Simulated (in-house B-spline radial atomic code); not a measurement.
# Lv⁷⁸⁺: excited configurations

Aim: the energies of several excited configurations of Lv⁷⁸⁺ above a reference configuration, each from its own self-consistent run.

Method: Dirac-Hartree-Fock, average of configuration, Fermi nucleus, basis-set limit. Code: in-house B-spline radial atomic code version 1.

## Step 1: The system

```
element       : livermorium (Z = 116)
charge        : +78
electrons     : 38
configuration : [Kr] 4d2
Hamiltonian   : Dirac-Coulomb
nucleus       : Fermi, rms radius 6.123 fm
```

The outer shells:

[Kr] 4d2
```
[Kr] core
4d [↑ ][↑ ][  ][  ][  ]
```

The boxes draw the filling by Hund's rule, which heavy ions in jj coupling don't follow; these runs average over all states of the configuration.

The configuration is taken from the isoelectronic series, and need not be the lowest at this charge.

Settings of the run:

```ini
Z = 116
electrons = 38.0
configuration = [Kr] 4d2
hamiltonian = dirac
method = hf
spin_polarised = False
nucleus = fermi
rms_radius = 6.122588435307758
mass_number = 293
atomic_mass = 293.204583
speed_of_light = 137.035999084
```

This reference run was done before. Its total energy is -46344.271344 hartree, and its levels are (the highest eight at most):

```
orbital  occupation  energy (eV)  <r> (bohr)
  3p3/2           4     -13352.3      0.1145
  3d3/2           4     -12579.5     0.09749
  3d5/2           6     -12026.7      0.1038
  4s1/2           2     -8152.86      0.2009
  4p1/2           2     -7902.69      0.1949
  4p3/2           4     -6742.58      0.2293
  4d3/2         0.8     -6406.66      0.2162
  4d5/2         1.2     -6210.85      0.2246
```

## Step 2: [Kr] 4d1 6f1

The settings differ from step 1 so:

```diff
@@ -2,3 +2,3 @@
 electrons = 38.0
-configuration = [Kr] 4d2
+configuration = [Kr] 4d1 6f1
 hamiltonian = dirac
```

From the run's result record (rounded, not every field):

```text
status: converged
iterations: 8
energy [hartree]: {"total": -46204.7556321, "kinetic": 71524.618487, "nuclear": -124029.451671, "coulomb": 6795.52376703, "exact_exchange": -495.446215032}
breit [hartree]: {"gaunt": 96.37635, "retardation": -9.223282, "frequency_dependence": -2.974018}
qed [hartree]: {"uehling": -40.6749, "wichmann_kroll": 2.612231}
recoil [hartree]: 0.04223507
orbitals [hartree, bohr; first row names the columns]:
  - ["name", "occ", "eps", "<r>"]
  - ["1s1/2", 2.0, -7997.9739, 0.0091516]
  - ["2s1/2", 2.0, -1822.8885, 0.037433]
  - ["2p1/2", 2.0, -1784.9715, 0.028664]
  - ["2p3/2", 4.0, -1294.2178, 0.042726]
  - ["3s1/2", 2.0, -635.64033, 0.098799]
  - ["3p1/2", 2.0, -617.26442, 0.090848]
  - ["3p3/2", 4.0, -493.25032, 0.11442]
  - ["3d3/2", 4.0, -464.95759, 0.0974]
  - ["3d5/2", 6.0, -444.59572, 0.10366]
  - ["4s1/2", 2.0, -301.49761, 0.20051]
  - ["4p1/2", 2.0, -292.29865, 0.19451]
  - ["4p3/2", 4.0, -249.44735, 0.2287]
  - ["4d3/2", 0.4, -237.31639, 0.21556]
  - ["4d5/2", 0.6, -230.07246, 0.22385]
  - ["6f5/2", 0.42857, -91.947322, 0.56708]
  - ["6f7/2", 0.57143, -91.290226, 0.57205]
sum_r [bohr^k]: {"-1": 1070.518, "1": 4.665204, "2": 1.077884}
energy_minus_base [hartree]: 139.515712
```

Wall time 0.62 s (1 thread, shared host).

energy_minus_base is the energy less that of the reference run.

Radial density 4πr²n(r) and radial functions P(r) = rR(r):

```csv
r (bohr),4πr²n,4d5/2,6f7/2
0.00104,96.97,0.0001,0.0000
0.00154,133.9,0.0004,0.0000
0.00230,174.8,0.0013,0.0000
0.00342,208.3,0.0038,0.0000
0.00509,221.2,0.0111,0.0001
0.00758,206.0,0.0317,0.0005
0.0113,182.1,0.0871,0.0019
0.0168,192.3,0.2216,0.0079
0.0250,229.9,0.5100,0.0299
0.0373,212.6,1.0052,0.1027
0.0556,180.6,1.5225,0.2992
0.0827,217.9,1.3822,0.6754
0.123,142.5,-0.1425,0.9833
0.184,74.01,-2.1270,0.3692
0.273,37.24,-2.0779,-1.0359
0.407,2.311,-0.6223,-0.2269
0.606,2.775,-0.0419,1.6593
0.903,0.3768,-0.0003,0.6230
1.34,0.0005387,0.0000,0.0239
2.00,1.465e-09,0.0000,0.0000
```

On the record's full grid the radial density has clear maxima near r = 0.0051, 0.031, 0.083, 0.61 bohr.

## Step 3: [Ar] 3d9 4s2 4p6 4d2 8p1

The settings differ from step 2 so:

```diff
@@ -2,3 +2,3 @@
 electrons = 38.0
-configuration = [Kr] 4d1 6f1
+configuration = [Ar] 3d9 4s2 4p6 4d2 8p1
 hamiltonian = dirac
```

Results of the run:

```text
status: converged
iterations: 8
energy [hartree]: {"total": -45950.3757884, "kinetic": 71281.9600059, "nuclear": -123387.93639, "coulomb": 6638.88470017, "exact_exchange": -483.284104416}
breit [hartree]: {"gaunt": 95.8347, "retardation": -9.166572, "frequency_dependence": -2.974783}
qed [hartree]: {"uehling": -40.6944, "wichmann_kroll": 2.61352}
recoil [hartree]: 0.04215982
orbitals [hartree, bohr; first row names the columns]:
  - ["name", "occ", "eps", "<r>"]
  - ["1s1/2", 2.0, -8003.6684, 0.0091517]
  - ["2s1/2", 2.0, -1828.562, 0.037426]
  - ["2p1/2", 2.0, -1790.6814, 0.028658]
  - ["2p3/2", 4.0, -1299.7815, 0.042705]
  - ["3s1/2", 2.0, -639.68186, 0.098612]
  - ["3p1/2", 2.0, -621.4325, 0.090653]
  - ["3p3/2", 4.0, -496.80756, 0.11412]
  - ["3d3/2", 3.6, -469.29362, 0.097045]
  - ["3d5/2", 5.4, -448.78258, 0.10326]
  - ["4s1/2", 2.0, -303.65422, 0.19984]
  - ["4p1/2", 2.0, -294.58622, 0.19377]
  - ["4p3/2", 4.0, -251.35242, 0.2278]
  - ["4d3/2", 0.8, -239.23725, 0.21456]
  - ["4d5/2", 1.2, -231.90636, 0.22284]
  - ["8p1/2", 0.33333, -58.597944, 0.9987]
  - ["8p3/2", 0.66667, -54.574787, 1.0733]
sum_r [bohr^k]: {"-1": 1064.988, "1": 5.249127, "2": 1.976907}
energy_minus_base [hartree]: 393.895556
```

Run time: 0.53 s. Hardware: 1 thread, shared host.

## Step 4: Run with [Kr] 4d1 6g1

The settings differ from step 3 so:

```diff
@@ -2,3 +2,3 @@
 electrons = 38.0
-configuration = [Ar] 3d9 4s2 4p6 4d2 8p1
+configuration = [Kr] 4d1 6g1
 hamiltonian = dirac
```

Results of the run:

```text
status: converged
iterations: 8
energy [hartree]: {"total": -46201.7791684, "kinetic": 71521.3290587, "nuclear": -124023.433469, "coulomb": 6795.56759006, "exact_exchange": -495.242348035}
breit [hartree]: {"gaunt": 96.35095, "retardation": -9.216773, "frequency_dependence": -2.974281}
qed [hartree]: {"uehling": -40.67548, "wichmann_kroll": 2.612269}
recoil [hartree]: 0.04228101
orbitals [hartree, bohr; first row names the columns]:
  - ["name", "occ", "eps", "<r>"]
  - ["1s1/2", 2.0, -7998.0305, 0.0091516]
  - ["2s1/2", 2.0, -1822.9498, 0.037433]
  - ["2p1/2", 2.0, -1785.0323, 0.028664]
  - ["2p3/2", 4.0, -1294.2777, 0.042725]
  - ["3s1/2", 2.0, -635.64221, 0.09879]
  - ["3p1/2", 2.0, -617.27533, 0.090839]
  - ["3p3/2", 4.0, -493.22868, 0.11441]
  - ["3d3/2", 4.0, -464.95879, 0.097386]
  - ["3d5/2", 6.0, -444.58956, 0.10364]
  - ["4s1/2", 2.0, -301.41484, 0.20049]
  - ["4p1/2", 2.0, -292.21929, 0.19449]
  - ["4p3/2", 4.0, -249.36108, 0.22868]
  - ["4d3/2", 0.4, -237.23543, 0.21554]
  - ["4d5/2", 0.6, -229.99011, 0.22383]
  - ["6g7/2", 0.44444, -88.759807, 0.53779]
  - ["6g9/2", 0.55556, -88.462773, 0.54044]
sum_r [bohr^k]: {"-1": 1070.466, "1": 4.634153, "2": 1.037223}
energy_minus_base [hartree]: 142.492176
```

It took 0.6 s on 1 thread, shared host.

## Step 5: Configuration [Ar] 3d9 4s2 4p6 4d2 5s1

The settings differ from step 4 so:

```diff
@@ -2,3 +2,3 @@
 electrons = 38.0
-configuration = [Kr] 4d1 6g1
+configuration = [Ar] 3d9 4s2 4p6 4d2 5s1
 hamiltonian = dirac
```

Results of the run:

```text
status: converged
iterations: 8
energy [hartree]: {"total": -46068.0673716, "kinetic": 71471.098354, "nuclear": -123773.138286, "coulomb": 6718.63728349, "exact_exchange": -484.664723264}
breit [hartree]: {"gaunt": 96.03685, "retardation": -9.195416, "frequency_dependence": -2.966808}
qed [hartree]: {"uehling": -40.80067, "wichmann_kroll": 2.619499}
recoil [hartree]: 0.04226913
orbitals [hartree, bohr; first row names the columns]:
  - ["name", "occ", "eps", "<r>"]
  - ["1s1/2", 2.0, -8001.017, 0.0091518]
  - ["2s1/2", 2.0, -1826.2088, 0.037427]
  - ["2p1/2", 2.0, -1788.2151, 0.028661]
  - ["2p3/2", 4.0, -1297.4146, 0.042709]
  - ["3s1/2", 2.0, -637.58413, 0.098622]
  - ["3p1/2", 2.0, -619.25354, 0.090677]
  - ["3p3/2", 4.0, -494.71095, 0.11416]
  - ["3d3/2", 3.6, -467.13897, 0.097084]
  - ["3d5/2", 5.4, -446.64874, 0.1033]
  - ["4s1/2", 2.0, -301.89827, 0.19996]
  - ["4p1/2", 2.0, -292.7358, 0.19394]
  - ["4p3/2", 4.0, -249.61082, 0.22817]
  - ["4d3/2", 0.8, -237.43493, 0.21488]
  - ["4d5/2", 1.2, -230.13023, 0.2232]
  - ["5s1/2", 1.0, -173.6162, 0.34189]
sum_r [bohr^k]: {"-1": 1068.313, "1": 4.545984, "2": 0.8802232}
energy_minus_base [hartree]: 276.203972
```

Run time: 0.47 s. Hardware: 1 thread, shared host.

## Step 6: Run with [Kr] 4d1 6p1

The settings differ from step 5 so:

```diff
@@ -2,3 +2,3 @@
 electrons = 38.0
-configuration = [Ar] 3d9 4s2 4p6 4d2 5s1
+configuration = [Kr] 4d1 6p1
 hamiltonian = dirac
```

Results of the run:

```text
status: converged
iterations: 8
energy [hartree]: {"total": -46217.3231738, "kinetic": 71554.94466, "nuclear": -124073.866519, "coulomb": 6797.18547134, "exact_exchange": -495.586786178}
breit [hartree]: {"gaunt": 96.48526, "retardation": -9.237743, "frequency_dependence": -2.981452}
qed [hartree]: {"uehling": -40.68195, "wichmann_kroll": 2.612806}
recoil [hartree]: 0.04220281
orbitals [hartree, bohr; first row names the columns]:
  - ["name", "occ", "eps", "<r>"]
  - ["1s1/2", 2.0, -7997.6736, 0.0091517]
  - ["2s1/2", 2.0, -1822.7703, 0.037435]
  - ["2p1/2", 2.0, -1784.8185, 0.028666]
  - ["2p3/2", 4.0, -1294.128, 0.042728]
  - ["3s1/2", 2.0, -635.64184, 0.098801]
  - ["3p1/2", 2.0, -617.26211, 0.09085]
  - ["3p3/2", 4.0, -493.25582, 0.11442]
  - ["3d3/2", 4.0, -464.95114, 0.097405]
  - ["3d5/2", 6.0, -444.59388, 0.10366]
  - ["4s1/2", 2.0, -301.5009, 0.20049]
  - ["4p1/2", 2.0, -292.30488, 0.19448]
  - ["4p3/2", 4.0, -249.44466, 0.22867]
  - ["4d3/2", 0.4, -237.30635, 0.21554]
  - ["4d5/2", 0.6, -230.06135, 0.22383]
  - ["6p1/2", 0.33333, -110.99944, 0.52201]
  - ["6p3/2", 0.66667, -100.70899, 0.5767]
sum_r [bohr^k]: {"-1": 1070.901, "1": 4.653594, "2": 1.059404}
energy_minus_base [hartree]: 126.94817
```

Wall time 0.51 s (1 thread, shared host).

## Step 7: The excitation energies

| net move | configuration | energy above the reference (eV) | largest <r> (bohr) |
| --- | --- | --- | --- |
| 4d → 6p | [Kr] 4d1 6p1 | 3454.44 | 0.577 |
| 4d → 6f | [Kr] 4d1 6f1 | 3796.42 | 0.572 |
| 4d → 6g | [Kr] 4d1 6g1 | 3877.41 | 0.540 |
| 3d → 5s | [Ar] 3d9 4s2 4p6 4d2 5s1 | 7515.89 | 0.342 |
| 3d → 8p | [Ar] 3d9 4s2 4p6 4d2 8p1 | 10718.4 | 1.07 |

Quantum defects of the promoted electron, δ = n − ζ/√(−2ε) with ζ = 79 and ε its orbital energy in hartree:

| promotion | δ |
| --- | --- |
| 4d → 6p | 0.526 |
| 4d → 6f | 0.162 |
| 4d → 6g | 0.065 |
| 3d → 5s | 0.760 |
| 3d → 8p | 0.530 |

What this shows: The lowest of them is 4d → 6p at 3454.44 eV and the highest 3d → 8p at 10718.4 eV. Koopmans' estimate of the ionisation threshold is 6210.85 eV; 2 configurations exceed it by over 2 % and could autoionise. Of those tabulated, the defect is largest for 5s (0.76) and least for 6g (0.07); at this charge much of the defect is relativistic. Two partly filled shells share a symmetry and can mix in the average, which may lower the energy, for: 3d → 5s; 3d → 8p. These are averages over configurations, without correlation, not spectroscopic levels.
